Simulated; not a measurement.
# YMg: the cost of one run

Computed with an electronic-structure code (DFT PBEsol, scalar-relativistic, plane waves, PAW, unless a step's input says otherwise).

17 further runs of the same task are left out: 1 that didn't finish, 16 set aside as unsound or not needed.

### 1 The system as given

Symmetry: R-3m, No. 166, trigonal system. Conventional cell: a = 3.467 Å, b = 3.467 Å, c = 16.627 Å, α = 90.00°, β = 90.00°, γ = 120.00°. Around Y (site symmetry -3m) lie 6 Mg at 3.42 Å and 6 Y at 3.47 Å. Mg (site symmetry -3m) has 6 Y at 3.42 Å and 6 Mg at 3.47 Å as nearest neighbours.

As a file:

```
CELL_PARAMETERS angstrom
1.73343 1.00080 5.54235
-1.73343 1.00080 5.54235
0.00000 -2.00159 5.54235
ATOMIC_POSITIONS crystal
Y 0.50000 0.50000 0.50000
Mg 0.00000 0.00000 0.00000
```

The structure comes from the Materials Project (structure only).

### 5 Setting up the map

The energy is mapped over the lattice constants a and c of the conventional cell.

The axes are (1) lattice constant a (and b): 7 values from 3.287 to 3.634 Å; (2) lattice constant c: 7 values from 14.15 to 18.01 Å.

Nothing else is relaxed (symmetry fixes all fractional coordinates). Energies count from the relaxed crystal. Points are written as (first, second).

(The set-up runs are not shown.)

### 6 Point (3.518 Å, 15.44 Å)

input.yaml reads:

```yaml
crystal:
  lattice:
    - [1.75905, 1.015587991, 5.1463666667]
    - [-1.75905, 1.015587991, 5.1463666667]
    - [0.0, -2.031175982, 5.1463666667]
  atoms:
    - { symbol: "Y", position: [0.5, 0.5, 0.5] }
    - { symbol: Mg, position: [0.0, 0.0, 0.0] }
basis:
  ecutwfc: 520.0
kpoints:
  mp_grid: { grid: [15, 15, 15] }
hamiltonian:
  xc: pbesol
scf:
  occupations: { method: gaussian, width: 0.15 }
output:
  forces: true
  stress: true
  eigenvalues: true
```

The run is started by

```console
$ dft run input.yaml --threads 1 --pin off --max-ram 2048MiB --backend cpu --events-out ev --progress --plain --runs-dir out
```

Q: Estimate wall time and peak memory on 1 thread of Arm Neoverse V1, shared host.

About 17 s, with a peak of 0.57 GiB.
